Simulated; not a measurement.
# Zn: a trial structure relaxed, part 2 of 3

Where does Zn go from the start given, C type (R-3m, No. 166)?

DFT PBE, scalar-relativistic, plane waves, PAW. The steps go on from the part before.

## Step 3: Coarse relaxation

File input.yaml:

```yaml
crystal:
  lattice:
    - [1.410704172, 0.8144704334, 20.4533041243]
    - [-1.410704172, 0.8144704334, 20.4533041243]
    - [0.0, -1.6289408669, 20.4533041243]
  atoms:
    - { symbol: Zn, position: [0.239, 0.239, 0.239] }
    - { symbol: Zn, position: [0.761, 0.761, 0.761] }
    - { symbol: Zn, position: [0.094, 0.094, 0.094] }
    - { symbol: Zn, position: [0.906, 0.906, 0.906] }
    - { symbol: Zn, position: [0.031, 0.031, 0.031] }
    - { symbol: Zn, position: [0.969, 0.969, 0.969] }
    - { symbol: Zn, position: [0.365, 0.365, 0.365] }
    - { symbol: Zn, position: [0.635, 0.635, 0.635] }
basis:
  ecutwfc: 420
kpoints:
  mp_grid: { grid: [9, 9, 9] }
hamiltonian:
  xc: pbe
scf:
  occupations: { method: gaussian, width: 0.1 }
  lower_state_search: "off"
output:
  forces: true
  stress: true
  eigenvalues: true
relax:
  adjacent_minimum: "off"
  f_tol: 0.04
  max_steps: 70
  cell: { stress_tol: 0.4 }
```

Standard output:

```text
Warning: RAYON_NUM_THREADS=4 ignored (pool sized by the plan → 4); use --threads N
basis.fft_grid_basis auto: the FFT boxes are laid along the combinations [[1, 0, -1], [0, 1, -1], [0, 0, 1]] of the cell's own vectors, 2.821, 2.821 and 20.518 Å long. The dense box has 20×20×144 points. Along the cell's own vectors, as sized, it would have 144×144×144, 51.84 times as many. Of the 12 symmetry operations that the crystal satisfies within crystal.symmetry.tolerance (time reversal apart; of a slab, those that keep its plane) the dense box along the cell's own vectors carries 12, and the one as laid loses 8 of those. basis.fft_grid_basis: typed keeps the cell's own vectors: state it where this run's energies or levels are differenced outside the engine with another run's, or held beside a run that keeps those vectors.
Engine: dft, x86_64-unknown-linux-gnu
[... 3 set-up lines as earlier in the session ...]
  parameter kappa = 0.804
  parameter beta = 0.06672455060314922
  exchange = pbe_x(kappa = kappa, mu = beta*pi^2/3)
  correlation = pbe_c(beta = beta)
Crystal: 8 atoms, lattice volume = 141.002 Å³
Basis set: ecut = 420 eV, 2787 PW (Γ), FFT grids on a1−a3, a2−a3, a3, exchange–correlation on 40×40×288 points (8 copies of the dense FFT grid, shifted against one another)
Bands: 58, of which v1, the nominal top of the filled ones, is band 48 counted from 1 (47 counted from 0)
[... 2 set-up lines as earlier in the session ...]
k-points: 85 of 729
Non-local potential: Zn, projectors of the file, l = 0: 2, l = 1: 2, l = 2: 3, l = 3: 1
PAW form: soft (Blöchl's): semilocal exchange-correlation on the pseudo side does not see the compensation charge
PAW one-centre angular grid: Zn, 590 points (default); XC on 64 Gauss nodes
Initial density: superposition of atomic densities (neutral atoms: chi_scale 0, normalization atom), corrected by the library's trained network
Initial wavefunctions: pseudopotential atomic-orbital guess
Functional: x = pbe(κ = 0.804, μ = 0.2195149727645171), c = pbe(β = 0.06672455060314922)
SCF iter   1: F=—  HF=-26475.418808 eV  |F-HF|=—  |Δ(HF+E_count)|=         —  Δρ=1.53e-2  dr2=5.14e0  ethr=1.77e-3  ⟨swp⟩=10.7  Hψ=27376  notcnv=0  defer=79
preconditioner: auto → LDOS  [metal: Δε(μ)=0.064 eV  Ē_g=14.156 eV  σ=0.100 eV  W_gap=0.32  n_scr=16 (ndim 8)  ℏωp=30.6 eV  f_vac=0.295  D(μ)=4.02/eV (n_scr^D=14)  β→1.0]
SCF iter   2: F=—  HF=-26475.197147 eV  |F-HF|=—  |Δ(HF+E_count)|=   2.22e-1  Δρ=1.65e-2  dr2=3.04e0  ethr=1.77e-3  ⟨swp⟩=3.0  Hψ=10627  notcnv=0  defer=354
SCF iter   3: F=—  HF=-26475.008506 eV  |F-HF|=—  |Δ(HF+E_count)|=   1.89e-1  Δρ=7.55e-3  dr2=4.51e-1  ethr=1.77e-3  ⟨swp⟩=2.5  Hψ=9333  notcnv=0  defer=341
SCF iter   4: F=—  HF=-26474.981967 eV  |F-HF|=—  |Δ(HF+E_count)|=   2.65e-2  Δρ=1.49e-3  dr2=1.35e-2  ethr=4.69e-4  ⟨swp⟩=2.1  Hψ=6173  notcnv=0  defer=336
SCF iter   5: F=—  HF=-26474.980583 eV  |F-HF|=—  |Δ(HF+E_count)|=   1.38e-3  Δρ=5.20e-4  dr2=3.27e-3  ethr=1.40e-5  ⟨swp⟩=2.2  Hψ=8363  notcnv=0  defer=336
SCF iter   6: F=—  HF=-26474.980657 eV  |F-HF|=—  |Δ(HF+E_count)|=   7.33e-5  Δρ=4.17e-4  dr2=9.58e-4  ethr=3.41e-6  ⟨swp⟩=1.4  Hψ=5776  notcnv=0  defer=336
SCF iter   7: F=—  HF=-26474.980574 eV  |F-HF|=—  |Δ(HF+E_count)|=   8.26e-5  Δρ=1.16e-4  dr2=1.55e-5  ethr=9.98e-7  ⟨swp⟩=2.4  Hψ=8046  notcnv=0  defer=336
SCF iter   8: F=—  HF=-26474.980285 eV  |F-HF|=—  |Δ(HF+E_count)|=   2.89e-4  Δρ=3.88e-5  dr2=3.43e-6  ethr=1.61e-8  ⟨swp⟩=2.3  Hψ=9025  notcnv=0  defer=336
SCF iter   9: F=—  HF=-26474.980288 eV  |F-HF|=—  |Δ(HF+E_count)|=   3.02e-6  Δρ=1.91e-5  dr2=9.10e-7  ethr=3.57e-9  ⟨swp⟩=2.2  Hψ=8372  notcnv=0  defer=336
SCF iter  10: F=—  HF=-26474.980288 eV  |F-HF|=—  |Δ(HF+E_count)|=   3.89e-8  Δρ=6.47e-6  dr2=2.99e-7  ethr=9.47e-10  ⟨swp⟩=2.0  Hψ=8078  notcnv=0  defer=336
SCF iter  11: F=-26474.980288 eV  HF=-26474.980288 eV  |F-HF|=2.84e-8  |Δ(HF+E_count)|=   2.40e-9  Δρ=2.92e-6  dr2=3.69e-8  ethr=1.04e-10  ⟨swp⟩=14.1  Hψ=28946  notcnv=0
SCF 1 converged in 11 iterations: F = -26474.980288 eV  dr2 = 3.69e-8
relax step   1: F+E_penalty+E_count = -26474.98028767 eV  Δ(F+E_penalty+E_count) = +0.000e0 eV  max|allowed force component| = 2.120e0 eV/Å  Δτ_max = 0.0000 Å  P = +202.615 GPa  Ω = 141.002 Å³  (11 SCF iters, dr2 threshold 1.00e-7 eV, accepted)
[... from here on, the SCF cycles and remarks between the steps are left out ...]
relax step   2: F+E_penalty+E_count = -26497.10772235 eV  Δ(F+E_penalty+E_count) = -2.213e1 eV  max|allowed force component| = 2.027e0 eV/Å  Δτ_max = 0.0087 Å  P = +136.439 GPa  Ω = 155.088 Å³  energy of the carried Pulay correction = -3.026e-2 eV  (9 SCF iters, dr2 threshold 8.00e-7 eV, accepted)
relax step   3: F+E_penalty+E_count = -26512.93627882 eV  Δ(F+E_penalty+E_count) = -1.583e1 eV  max|allowed force component| = 2.318e0 eV/Å  Δτ_max = 0.0205 Å  P = +92.389 GPa  Ω = 169.883 Å³  energy of the carried Pulay correction = -5.910e-2 eV  (9 SCF iters, dr2 threshold 8.00e-7 eV, accepted)
relax step   4: F+E_penalty+E_count = -26524.43955387 eV  Δ(F+E_penalty+E_count) = -1.150e1 eV  max|allowed force component| = 2.804e0 eV/Å  Δτ_max = 0.0404 Å  P = +61.214 GPa  Ω = 184.835 Å³  energy of the carried Pulay correction = -8.563e-2 eV  (8 SCF iters, dr2 threshold 8.00e-7 eV, accepted)
relax step   5: F+E_penalty+E_count = -26532.95450006 eV  Δ(F+E_penalty+E_count) = -8.515e0 eV  max|allowed force component| = 3.137e0 eV/Å  Δτ_max = 0.0736 Å  P = +37.088 GPa  Ω = 200.375 Å³  energy of the carried Pulay correction = -1.108e-1 eV  (7 SCF iters, dr2 threshold 8.00e-7 eV, accepted)
relax step   6: F+E_penalty+E_count = -26539.17778536 eV  Δ(F+E_penalty+E_count) = -6.223e0 eV  max|allowed force component| = 2.834e0 eV/Å  Δτ_max = 0.1195 Å  P = +15.404 GPa  Ω = 216.143 Å³  energy of the carried Pulay correction = -1.341e-1 eV  (8 SCF iters, dr2 threshold 8.00e-7 eV, accepted)
relax step   7: F+E_penalty+E_count = -26542.99510459 eV  Δ(F+E_penalty+E_count) = -3.817e0 eV  max|allowed force component| = 2.013e0 eV/Å  Δτ_max = 0.1949 Å  P = -3.321 GPa  Ω = 228.339 Å³  energy of the carried Pulay correction = -1.509e-1 eV  (8 SCF iters, dr2 threshold 8.00e-7 eV, accepted)
relax step   8: F+E_penalty+E_count = -26544.41003321 eV  Δ(F+E_penalty+E_count) = -1.415e0 eV  max|allowed force component| = 1.637e0 eV/Å  Δτ_max = 0.1947 Å  P = -9.933 GPa  Ω = 227.947 Å³  energy of the carried Pulay correction = -1.504e-1 eV  (7 SCF iters, dr2 threshold 8.00e-7 eV, accepted)
relax step   9: F+E_penalty+E_count = -26546.04783600 eV  Δ(F+E_penalty+E_count) = -1.638e0 eV  max|allowed force component| = 1.471e0 eV/Å  Δτ_max = 0.2000 Å  P = -8.889 GPa  Ω = 215.592 Å³  energy of the carried Pulay correction = -1.334e-1 eV  (8 SCF iters, dr2 threshold 8.00e-7 eV, accepted)
relax step  10: F+E_penalty+E_count = -26547.53627378 eV  Δ(F+E_penalty+E_count) = -1.488e0 eV  max|allowed force component| = 9.405e-1 eV/Å  Δτ_max = 0.1930 Å  P = -6.337 GPa  Ω = 202.999 Å³  energy of the carried Pulay correction = -1.148e-1 eV  (8 SCF iters, dr2 threshold 8.00e-7 eV, accepted)
relax step  11: F+E_penalty+E_count = -26548.58487529 eV  Δ(F+E_penalty+E_count) = -1.049e0 eV  max|allowed force component| = 6.999e-1 eV/Å  Δτ_max = 0.1950 Å  P = -2.073 GPa  Ω = 190.988 Å³  energy of the carried Pulay correction = -9.586e-2 eV  (7 SCF iters, dr2 threshold 8.00e-7 eV, accepted)
relax step  12: F+E_penalty+E_count = -26549.13507789 eV  Δ(F+E_penalty+E_count) = -5.502e-1 eV  max|allowed force component| = 5.080e-1 eV/Å  Δτ_max = 0.1949 Å  P = -1.436 GPa  Ω = 187.026 Å³  energy of the carried Pulay correction = -8.931e-2 eV  (8 SCF iters, dr2 threshold 8.00e-7 eV, accepted)
relax step  13: F+E_penalty+E_count = -26549.64266023 eV  Δ(F+E_penalty+E_count) = -5.076e-1 eV  max|allowed force component| = 4.594e-1 eV/Å  Δτ_max = 0.1988 Å  P = -1.895 GPa  Ω = 183.703 Å³  energy of the carried Pulay correction = -8.370e-2 eV  (8 SCF iters, dr2 threshold 8.00e-7 eV, accepted)
relax step  14: F+E_penalty+E_count = -26550.33801109 eV  Δ(F+E_penalty+E_count) = -6.954e-1 eV  max|allowed force component| = 2.134e-1 eV/Å  Δτ_max = 0.1515 Å  P = -2.396 GPa  Ω = 176.793 Å³  energy of the carried Pulay correction = -7.166e-2 eV  (8 SCF iters, dr2 threshold 8.00e-7 eV, accepted)
relax step  15: F+E_penalty+E_count = -26550.74797445 eV  Δ(F+E_penalty+E_count) = -4.100e-1 eV  max|allowed force component| = 8.650e-2 eV/Å  Δτ_max = 0.0692 Å  P = -2.140 GPa  Ω = 167.837 Å³  energy of the carried Pulay correction = -5.528e-2 eV  (7 SCF iters, dr2 threshold 8.00e-7 eV, accepted)
relax step  16: F+E_penalty+E_count = -26551.09395052 eV  Δ(F+E_penalty+E_count) = -3.460e-1 eV  max|allowed force component| = 4.367e-1 eV/Å  Δτ_max = 0.0592 Å  P = +0.126 GPa  Ω = 155.603 Å³  energy of the carried Pulay correction = -3.131e-2 eV  (8 SCF iters, dr2 threshold 8.00e-7 eV, accepted)
relax step  17: F+E_penalty+E_count = -26551.49363147 eV  Δ(F+E_penalty+E_count) = -3.997e-1 eV  max|allowed force component| = 2.375e-1 eV/Å  Δτ_max = 0.1137 Å  P = +1.117 GPa  Ω = 148.702 Å³  energy of the carried Pulay correction = -1.690e-2 eV  (8 SCF iters, dr2 threshold 8.00e-7 eV, accepted)
relax step  18: F+E_penalty+E_count = -26551.46299409 eV  Δ(F+E_penalty+E_count) = +3.064e-2 eV  max|allowed force component| = 4.288e-1 eV/Å  Δτ_max = 0.1952 Å  P = -1.502 GPa  Ω = 152.370 Å³  energy of the carried Pulay correction = -2.464e-2 eV  (8 SCF iters, dr2 threshold 8.00e-7 eV, rejected (line search))
relax step  19: F+E_penalty+E_count = -26551.52648299 eV  Δ(F+E_penalty+E_count) = -3.285e-2 eV  max|allowed force component| = 1.432e-1 eV/Å  Δτ_max = 0.0533 Å  P = -0.049 GPa  Ω = 150.563 Å³  energy of the carried Pulay correction = -2.085e-2 eV  (9 SCF iters, accepted)
relax step  20: F+E_penalty+E_count = -26551.57195797 eV  Δ(F+E_penalty+E_count) = -4.547e-2 eV  max|allowed force component| = 1.379e-1 eV/Å  Δτ_max = 0.0914 Å  P = -0.122 GPa  Ω = 149.534 Å³  energy of the carried Pulay correction = -1.867e-2 eV  (8 SCF iters, dr2 threshold 8.00e-7 eV, accepted)
relax step  21: F+E_penalty+E_count = -26551.73332443 eV  Δ(F+E_penalty+E_count) = -1.614e-1 eV  max|allowed force component| = 9.513e-2 eV/Å  Δτ_max = 0.1431 Å  P = -0.466 GPa  Ω = 147.714 Å³  energy of the carried Pulay correction = -1.478e-2 eV  (9 SCF iters, dr2 threshold 8.00e-7 eV, accepted)
relax step  22: F+E_penalty+E_count = -26551.78005136 eV  Δ(F+E_penalty+E_count) = -4.673e-2 eV  max|allowed force component| = 6.659e-2 eV/Å  Δτ_max = 0.1932 Å  P = +1.028 GPa  Ω = 143.617 Å³  energy of the carried Pulay correction = -5.843e-3 eV  (9 SCF iters, dr2 threshold 8.00e-7 eV, accepted)
relax step  23: F+E_penalty+E_count = -26551.89427475 eV  Δ(F+E_penalty+E_count) = -1.142e-1 eV  max|allowed force component| = 1.102e-1 eV/Å  Δτ_max = 0.1946 Å  P = -1.045 GPa  Ω = 144.273 Å³  energy of the carried Pulay correction = -7.292e-3 eV  (9 SCF iters, dr2 threshold 8.00e-7 eV, accepted)
relax step  24: F+E_penalty+E_count = -26551.94622579 eV  Δ(F+E_penalty+E_count) = -5.195e-2 eV  max|allowed force component| = 5.819e-2 eV/Å  Δτ_max = 0.1950 Å  P = +0.097 GPa  Ω = 139.218 Å³  energy of the carried Pulay correction = +4.049e-3 eV  (9 SCF iters, dr2 threshold 8.00e-7 eV, accepted)
relax step  25: F+E_penalty+E_count = -26551.97825650 eV  Δ(F+E_penalty+E_count) = -3.203e-2 eV  max|allowed force component| = 4.560e-2 eV/Å  Δτ_max = 0.1950 Å  P = +0.161 GPa  Ω = 136.707 Å³  energy of the carried Pulay correction = +9.836e-3 eV  (9 SCF iters, dr2 threshold 2.12e-7 eV, accepted)
relax step  26: F+E_penalty+E_count = -26552.01632187 eV  Δ(F+E_penalty+E_count) = -3.807e-2 eV  max|allowed force component| = 5.937e-2 eV/Å  Δτ_max = 0.1950 Å  P = +0.129 GPa  Ω = 134.338 Å³  energy of the carried Pulay correction = +1.539e-2 eV  (8 SCF iters, dr2 threshold 1.30e-7 eV, accepted)
relax step  27: F+E_penalty+E_count = -26552.07102249 eV  Δ(F+E_penalty+E_count) = -5.470e-2 eV  max|allowed force component| = 1.067e-1 eV/Å  Δτ_max = 0.1908 Å  P = +0.089 GPa  Ω = 131.922 Å³  energy of the carried Pulay correction = +2.116e-2 eV  (8 SCF iters, dr2 threshold 2.20e-7 eV, accepted)
relax step  28: F+E_penalty+E_count = -26552.15108825 eV  Δ(F+E_penalty+E_count) = -8.007e-2 eV  max|allowed force component| = 1.553e-1 eV/Å  Δτ_max = 0.1960 Å  P = +0.092 GPa  Ω = 129.381 Å³  energy of the carried Pulay correction = +2.734e-2 eV  (10 SCF iters, dr2 threshold 8.00e-7 eV, accepted)
relax step  29: F+E_penalty+E_count = -26552.21617599 eV  Δ(F+E_penalty+E_count) = -6.509e-2 eV  max|allowed force component| = 4.686e-2 eV/Å  Δτ_max = 0.1948 Å  P = +0.399 GPa  Ω = 127.029 Å³  energy of the carried Pulay correction = +3.316e-2 eV  (9 SCF iters, dr2 threshold 8.00e-7 eV, accepted)
relax step  30: F+E_penalty+E_count = -26552.21747710 eV  Δ(F+E_penalty+E_count) = -1.301e-3 eV  max|allowed force component| = 1.014e-2 eV/Å  Δτ_max = 0.0401 Å  P = -0.071 GPa  Ω = 128.063 Å³  energy of the carried Pulay correction = +3.058e-2 eV  (9 SCF iters, dr2 threshold 5.09e-7 eV, accepted)
relax step  31: F+E_penalty+E_count = -26552.21194168 eV  Δ(F+E_penalty+E_count) = +5.535e-3 eV  max|allowed force component| = 9.598e-3 eV/Å  Δτ_max = 0.0000 Å  P = -0.388 GPa  Ω = 128.063 Å³  stress off target by 4.57e-1 GPa  SCF on the basis re-selected at this cell (its energy is not comparable with the rows above)  (8 SCF iters)
relax step  32: F+E_penalty+E_count = -26552.21342720 eV  Δ(F+E_penalty+E_count) = -1.486e-3 eV  max|allowed force component| = 6.394e-3 eV/Å  Δτ_max = 0.0067 Å  P = +0.102 GPa  Ω = 127.063 Å³  energy of the carried Pulay correction = +5.751e-4 eV  (7 SCF iters, dr2 threshold 5.22e-7 eV, accepted)
relax step  33: F+E_penalty+E_count = -26552.21284912 eV  Δ(F+E_penalty+E_count) = +5.781e-4 eV  max|allowed force component| = 6.419e-3 eV/Å  Δτ_max = 0.0000 Å  P = +0.105 GPa  Ω = 127.063 Å³  stress off target by 1.27e-1 GPa  SCF on the basis re-selected at this cell (its energy is not comparable with the rows above)  (7 SCF iters)
basis re-selected at this cell: Δ(F+E_penalty+E_count) = +5.781e-4 eV, ΔP = +0.003 GPa vs the last step (what re-selecting the basis moved, of the pressure what is left beyond the Pulay correction that the steps carried, after the strain that the cell walked since its last selection, with what the two solves' SCF thresholds leave and, on support functions, any second-order correction that the steps lacked; it is no measure of the basis error at this ecutwfc). This SCF's stress stands 1.27e-1 GPa from its target on what of the cell is left free (relax.cell.stress_tol is 4.00e-1 GPa) and its largest allowed force component is 6.42e-3 eV/Å (relax.f_tol is 4.00e-2 eV/Å): within both
SCF converged after 7 iterations
Free energy (F): -26552.212849 eV
Harris-Foulkes:  -26552.212849 eV  (|F-HF|=2.66e-10)
Internal energy: -26552.207486 eV  (E = F + TS)
E sigma→0 (E₀):  -26552.210168 eV
Entropy (-TS):   -0.005363 eV (-0.670 meV/atom)
Fermi energy:    10.327078 eV
--- Per-component energies (eV) ---
  E_band       = 329.765354
  E_kinetic    = 1047.323530
  E_local      = -12831.444395  (includes V_loc(G=0)·N_el)
  E_nonlocal   = 4881.436387
  E_hartree    = 5391.079104
  E_xc         = -1101.750340
  E_vxc        = -420.850383  (∫ρ·V_xc dr)
  E_paw        = -14595.411006  (= ΣΔE_a)
  E_vpaw       = -3128.855258  (= ΣTr[D̂ρ^β])
  E_aug_tail   = -0.002841  (compensation charges beyond the density's cutoff)
  E_ewald      = -9343.437925
  E_smearing   = -0.005363  (= −TS)
  E_closure    = 0.000000  (closes the sum)
  Σ components = -26552.212849   (vs F -26552.212849, Δ=0.00e0)
--- Forces (eV/Å), atoms counted from 1 ---
  atom   1  Zn    -0.00000000     0.00000000    -0.00009420
  atom   2  Zn     0.00000000    -0.00000000     0.00009420
  atom   3  Zn    -0.00000000    -0.00000000     0.00175241
  atom   4  Zn     0.00000000     0.00000000    -0.00175241
  atom   5  Zn     0.00000000    -0.00000000     0.00403646
  atom   6  Zn    -0.00000000     0.00000000    -0.00403646
  atom   7  Zn    -0.00000000     0.00000000    -0.00641922
  atom   8  Zn     0.00000000    -0.00000000     0.00641922
  max |Σ_I F_I| component: 2.60e-18 eV/Å
--- Stress (GPa, compression-positive) ---
        0.127235      -0.000000       0.000000
       -0.000000       0.127235       0.000000
        0.000000       0.000000       0.061595
  P = ⅓ Tr σ = 0.1054 GPa (1.054 kbar)
--- Band table (eV; the first three rows and the last of 85) ---
  k-point 0: bands = ["0.1907", "0.4088", "0.5849", "1.1073", "1.2646", "1.5882", "1.5933", "1.6815", "2.4250", "2.4711", "2.5074", "2.7175", "2.7175", "2.7179", "2.7179", "2.7273", "2.7273", "2.7339", "2.7339", "2.7406", "2.7406", "2.7482", "2.7482", "2.7996", "2.8367", "2.8367", "2.8446", "2.8446", "2.9154", "3.2138", "3.2138", "3.2248", "3.2248", "3.2437", "3.2437", "3.2714", "3.2714", "3.2988", "3.2988", "3.3172", "3.3172", "3.3602", "3.3602", "3.3908", "3.3908", "4.0211", "4.2458", "6.1648", "6.5994", "9.2183", "9.4936", "12.7724", "13.1185", "16.8344", "17.2046", "20.2853", "23.8985", "27.4689"]
[... 3 lines left out ...]
--- Relaxed structure (31 steps of the walk, 30 accepted, 2 SCFs on fresh bases) ---
  F+E_penalty+E_count = -26552.21284912 eV   max|allowed force component| = 6.419e-3 eV/Å   (the final SCF, on the basis selected at the relaxed cell)
  cell:  # Å, volume = 127.0629 Å³
    - [1.3009693554319954, 0.7511150075484488, 21.671757262983473]
    - [-1.3009693554319954, 0.7511150075484488, 21.671757262983473]
    - [-8.17819169850707e-33, -1.5022300151498853, 21.671757262981636]
  atoms:
    - { symbol: Zn, position: [0.1870823662837143, 0.1870823662837143, 0.18708236628371355] }
    - { symbol: Zn, position: [0.8129176337162862, 0.8129176337162862, 0.8129176337162868] }
    - { symbol: Zn, position: [0.1050227515595184, 0.1050227515595184, 0.10502275155951854] }
    - { symbol: Zn, position: [0.8949772484404819, 0.8949772484404819, 0.8949772484404814] }
    - { symbol: Zn, position: [0.023809530810318197, 0.023809530810318197, 0.023809530810318093] }
    - { symbol: Zn, position: [0.9761904691896822, 0.9761904691896822, 0.9761904691896822] }
    - { symbol: Zn, position: [0.3973616805029576, 0.3973616805029576, 0.397361680502958] }
    - { symbol: Zn, position: [0.6026383194970422, 0.6026383194970422, 0.6026383194970417] }
```

Run time: 7.7 min. Hardware: 4 threads of an x86-64 CPU, shared host; peak memory 0.99 GiB.

Relaxation path:

```
step  energy from step 1 (eV/cell)  largest force component (eV/Å)  pressure (GPa)  volume (Å³)
   1                        0.0000                          2.1202          202.62       141.00
   2                      -22.1274                          2.0266          136.44       155.09
   3                      -37.9560                          2.3183           92.39       169.88
   4                      -49.4593                          2.8041           61.21       184.84
   5                      -57.9742                          3.1371           37.09       200.38
   6                      -64.1975                          2.8339           15.40       216.14
   7                      -68.0148                          2.0127           -3.32       228.34
   8                      -69.4297                          1.6369           -9.93       227.95
   9                      -71.0675                          1.4705           -8.89       215.59
  10                      -72.5560                          0.9405           -6.34       203.00
  11                      -73.6046                          0.6999           -2.07       190.99
  12                      -74.1548                          0.5080           -1.44       187.03
  13                      -74.6624                          0.4594           -1.90       183.70
  14                      -75.3577                          0.2134           -2.40       176.79
  15                      -75.7677                          0.0865           -2.14       167.84
  16                      -76.1137                          0.4367            0.13       155.60
  17                      -76.5133                          0.2375            1.12       148.70
  18                      -76.4827                          0.4288           -1.50       152.37
  19                      -76.5462                          0.1432           -0.05       150.56
  20                      -76.5917                          0.1379           -0.12       149.53
  21                      -76.7530                          0.0951           -0.47       147.71
  22                      -76.7998                          0.0666            1.03       143.62
  23                      -76.9140                          0.1102           -1.05       144.27
  24                      -76.9659                          0.0582            0.10       139.22
  25                      -76.9980                          0.0456            0.16       136.71
  26                      -77.0360                          0.0594            0.13       134.34
  27                      -77.0907                          0.1067            0.09       131.92
  28                      -77.1708                          0.1553            0.09       129.38
  29                      -77.2359                          0.0469            0.40       127.03
  30                      -77.2372                          0.0101           -0.07       128.06
  31                      -77.2317                          0.0096           -0.39       128.06
  32                      -77.2331                          0.0064            0.10       127.06
  33                      -77.2326                          0.0064            0.11       127.06
```

Step 1 is the start. Steps 31, 33 each repeat the geometry before them on a plane-wave basis chosen anew, so the energy can jump there without any move. The walk judges its steps with a correction for the finite basis (Pulay term) that this column leaves out, so accepted steps can climb here and lower ones be refused.

Lengths and angles in the start's conventional setting:

|  | before | after | change |
| --- | --- | --- | --- |
| a (Å) | 2.821 | 2.602 | -7.8 % |
| b (Å) | 2.821 | 2.602 | -7.8 % |
| c (Å) | 61.360 | 65.015 | +6.0 % |
| volume (Å³/atom) | 17.63 | 15.88 | -9.9 % |
| shortest distance (Å) | 1.629 | 2.602 | +59.7 % |
| space group (0.01 Å) | R-3m | R-3m | same |

The run keeps the 12 symmetry operations of the start, so it could not have lowered the symmetry.

(Part 2 of 3 ends here.)
